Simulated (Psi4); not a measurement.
# GaBH3ClO (SMILES O[B](Cl)[GaH2]): TPSS/6-31G(d) (spherical functions)

What is the energy change on altering one bond length of GaBH3ClO at TPSS/6-31G* (spherical functions)? 

The results are computed with Psi4 1.11.

**1. The structure to begin with**

GaBH3ClO has 7 atoms, charge 0, and is taken as a singlet. SMILES: `O[B](Cl)[GaH2]`. Geometry: relaxed at PBE0-D4/def2-TZVP. This is one conformer, not always the lowest.

Bond lengths: O1–B2 1.344 Å, B2–Cl3 1.789 Å, B2–Ga4 2.095 Å, O1–H5 0.965 Å, Ga4–H6 1.572 Å, Ga4–H7 1.572 Å. Angles: O1–B2–Cl3 118.4°, O1–B2–Ga4 123.4°, Cl3–B2–Ga4 118.3°, B2–O1–H5 114.1°, B2–Ga4–H6 121.3°, B2–Ga4–H7 121.3°, H6–Ga4–H7 117.4°.

**2. Energy and forces at TPSS/6-31G(d) (spherical functions)**

job.inp

```
memory 2.2 GB

molecule mol {
  0 1
  O     -0.845500    -1.229100     0.927100
  B     -0.031900    -0.664900     0.017900
  Cl     0.899000    -1.736200    -1.070500
  Ga     0.202400     1.406200    -0.190800
  H     -0.850900    -2.194300     0.905900
  H     -0.691300     2.232500    -1.186100
  H      1.318000     2.185900     0.596500
  symmetry c1
  no_reorient
  no_com
}

set {
  basis 6-31G*
  reference rks
  puream true
  e_convergence 1e-09
  d_convergence 1e-08
  scf_type pk
  dft_radial_points 99
  dft_spherical_points 590
}

E, wfn = gradient("tpss", return_wfn=True)
oeprop(wfn, "LOWDIN_CHARGES", "DIPOLE", "MULLIKEN_CHARGES", title="TPSS")
```

Started as:

```sh
$ psi4 -i job.inp -o job.out -n 1
```

job.out:

```text
[...]
  Running in c1 symmetry.
[...]
  Nuclear repulsion =  275.852652829301860
[...]
  Multiplicity = 1
[...]
  Nalpha       = 32
  Nbeta        = 32
[...]
    Number of basis functions: 84
[...]
   @RKS iter   1: -2484.45059519218057   -1.08872e+00   3.71124e-02 ADIIS/DIIS
[...]
   @RKS iter  14: -2486.71781931130681   -1.81899e-12   2.23188e-09 DIIS
[...]
    Orbital Energies [Eh]
    ---------------------
    Doubly Occupied:
       1A   -371.570788     2A   -100.985440     3A    -45.489117
       4A    -40.262904     5A    -40.258437     6A    -40.258238
       7A    -18.948372     8A     -9.240390     9A     -7.017832
      10A     -7.012392    11A     -7.011169    12A     -6.661252
      13A     -5.346893    14A     -3.653179    15A     -3.640572
      16A     -3.639636    17A     -0.992255    18A     -0.775765
      19A     -0.737580    20A     -0.732429    21A     -0.732018
      22A     -0.726983    23A     -0.725312    24A     -0.541829
      25A     -0.434353    26A     -0.413062    27A     -0.356375
      28A     -0.355817    29A     -0.296272    30A     -0.294498
      31A     -0.273240    32A     -0.241420
[...]
  @RKS Final Energy: -2486.71781931130681
   => Energetics <=
    Nuclear Repulsion Energy =            275.8526528293018600
    One-Electron Energy =               -4006.3846847868439909
    Two-Electron Energy =                1360.8919449766253820
    DFT Exchange-Correlation Energy =    -117.0777323303901909
    Empirical Dispersion Energy =           0.0000000000000000
    VV10 Nonlocal Energy =                  0.0000000000000000
    Total Energy =                      -2486.7178193113068119
[...]
  -Total Gradient:
     Atom            X                  Y                   Z
    ------   -----------------  -----------------  -----------------
       1        0.007534465222    -0.011093739142    -0.008871726653
       2       -0.002871074896    -0.008742039897     0.003011883571
       3       -0.005029284001     0.005073231819     0.005852121438
       4        0.000858525907     0.003030141140    -0.000911757322
       5        0.000051997755     0.014811854539     0.000358956279
       6        0.001073518444    -0.001580791940     0.001465254748
       7       -0.001614156462    -0.001498119449    -0.000909069460
[...]
 Multipole Moments:
 ------------------------------------------------------------------------------------
     Multipole            Electronic (a.u.)      Nuclear  (a.u.)        Total (a.u.)
 ------------------------------------------------------------------------------------
 L = 1.  Multiply by 2.5417464519 to convert [e a0] to [Debye]
 Dipole X            :        -27.5180802           27.2303866           -0.2876937
 Dipole Y            :         -6.4634152            5.9405430           -0.5228722
 Dipole Z            :         31.0972846          -30.7849614            0.3123232
 Magnitude           :                                                    0.6735791
[...]
  Mulliken Charges: (a.u.)
   Center  Symbol    Alpha    Beta     Spin     Total
       1     O     4.25345  4.25345  0.00000 -0.50690
       2     B     2.30321  2.30321  0.00000  0.39358
       3    CL     8.58980  8.58980  0.00000 -0.17959
       4    GA    15.59449 15.59449  0.00000 -0.18898
       5     H     0.29127  0.29127  0.00000  0.41745
       6     H     0.48388  0.48388  0.00000  0.03223
       7     H     0.48389  0.48389  0.00000  0.03221
   Total alpha = 32.00000, Total beta = 32.00000, Total charge =  0.00000
  Lowdin Charges: (a.u.)
[...]
```

Wall time 36 s (1 thread of Intel Xeon 6975P-C (Granite Rapids), shared host); peak memory 1.2 GiB.

**3. The distorted shape: a single-point energy at TPSS/6-31G(d) (spherical functions)**

job.in

```
memory 2.2 GB

molecule {
  O     -1.124769    -0.907711     1.253619
  B     -0.311169    -0.343511     0.344419
  Cl     0.899000    -1.736200    -1.070500
  Ga    -0.076869     1.727589     0.135719
  H     -1.130169    -1.872911     1.232419
  H     -0.970569     2.553889    -0.859581
  H      1.038731     2.507289     0.923019
  symmetry c1
  no_reorient
  no_com
}

set {
  basis                6-31G*
  puream               true
  e_convergence        1e-09
  d_convergence        1e-08
  scf_type             pk
  dft_radial_points    99
  dft_spherical_points 590
}

e, wfn = energy('tpss', return_wfn=True)
oeprop(wfn, 'DIPOLE', 'LOWDIN_CHARGES', 'WIBERG_LOWDIN_INDICES')
print_variables()
```

Started as:

```sh
$ psi4 -i job.in -o job.out -n 1
```

job.out:

```text
[...]
  Running in c1 symmetry.
[...]
  Nuclear repulsion =  255.052151792941231
[...]
  Multiplicity = 1
[...]
  Nalpha       = 32
  Nbeta        = 32
[...]
    Number of basis functions: 84
[...]
   @RKS iter   1: -2484.43752603928033   -1.36432e+00   3.70031e-02 DIIS/ADIIS
[...]
   @RKS iter  14: -2486.67934948087714   -5.45697e-12   6.37350e-09 DIIS
[...]
    Orbital Energies [Eh]
    ---------------------
    Doubly Occupied:
       1A   -371.595223     2A   -100.949363     3A    -45.513184
       4A    -40.286926     5A    -40.282542     6A    -40.282422
       7A    -18.986843     8A     -9.198711     9A     -6.977523
      10A     -6.970416    11A     -6.970120    12A     -6.706544
      13A     -5.371210    14A     -3.677203    15A     -3.664666
      16A     -3.664511    17A     -1.024520    18A     -0.761478
      19A     -0.756604    20A     -0.756046    21A     -0.751357
      22A     -0.749995    23A     -0.698591    24A     -0.574273
      25A     -0.438514    26A     -0.419478    27A     -0.375663
      28A     -0.333220    29A     -0.291845    30A     -0.266173
      31A     -0.248652    32A     -0.245882
[...]
  @RKS Final Energy: -2486.67934948087714
   => Energetics <=
    Nuclear Repulsion Energy =            255.0521517929412312
    One-Electron Energy =               -3964.4559140149613086
    Two-Electron Energy =                1339.6857725439808746
    DFT Exchange-Correlation Energy =    -116.9613598028376913
    Empirical Dispersion Energy =           0.0000000000000000
    VV10 Nonlocal Energy =                  0.0000000000000000
    Total Energy =                      -2486.6793494808771356
[...]
 Multipole Moments:
 ------------------------------------------------------------------------------------
     Multipole            Electronic (a.u.)      Nuclear  (a.u.)        Total (a.u.)
 ------------------------------------------------------------------------------------
 L = 1.  Multiply by 2.5417464519 to convert [e a0] to [Debye]
 Dipole X            :         -3.2954291            2.4265161           -0.8689130
 Dipole Y            :        -34.2002867           34.4853910            0.2851043
 Dipole Z            :          2.7802543           -1.7844816            0.9957727
 Magnitude           :                                                    1.3519828
[...]
```

It took 27 s on 1 thread of Intel Xeon 6975P-C (Granite Rapids), shared host; peak memory 1.2 GiB.

**4. Outcome**

Level: TPSS/6-31G* (spherical functions).

| quantity | value |
| --- | --- |
| first shape: total energy | -2486.71782 Eh |
| first shape: dipole moment | 1.71 D |
| first shape: HOMO energy | -6.57 eV |
| first shape: LUMO energy | -2.32 eV |
| first shape: HOMO–LUMO gap | 4.25 eV |
| first shape: largest force on an atom | 0.827 eV/Å |
| distorted shape: total energy | -2486.67935 Eh |
| distorted shape: dipole moment | 3.44 D |
| distorted shape: HOMO energy | -6.69 eV |
| distorted shape: LUMO energy | -3.00 eV |
| distorted shape: HOMO–LUMO gap | 3.69 eV |
| energy change with the B2–Cl3 bond stretched from 1.789 to 2.325 Å | 1.047 eV |

What this shows: With the B2–Cl3 bond stretched from 1.789 to 2.325 Å the energy rises by 1.05 eV (101 kJ/mol). The first shape isn't relaxed at this level, so the change isn't measured from a minimum. The largest force (first shape) is 0.83 eV/Å: the shape isn't a stationary point for this species at this level. Mulliken charges (first shape) run from -0.51 on O1 to +0.42 on H5.
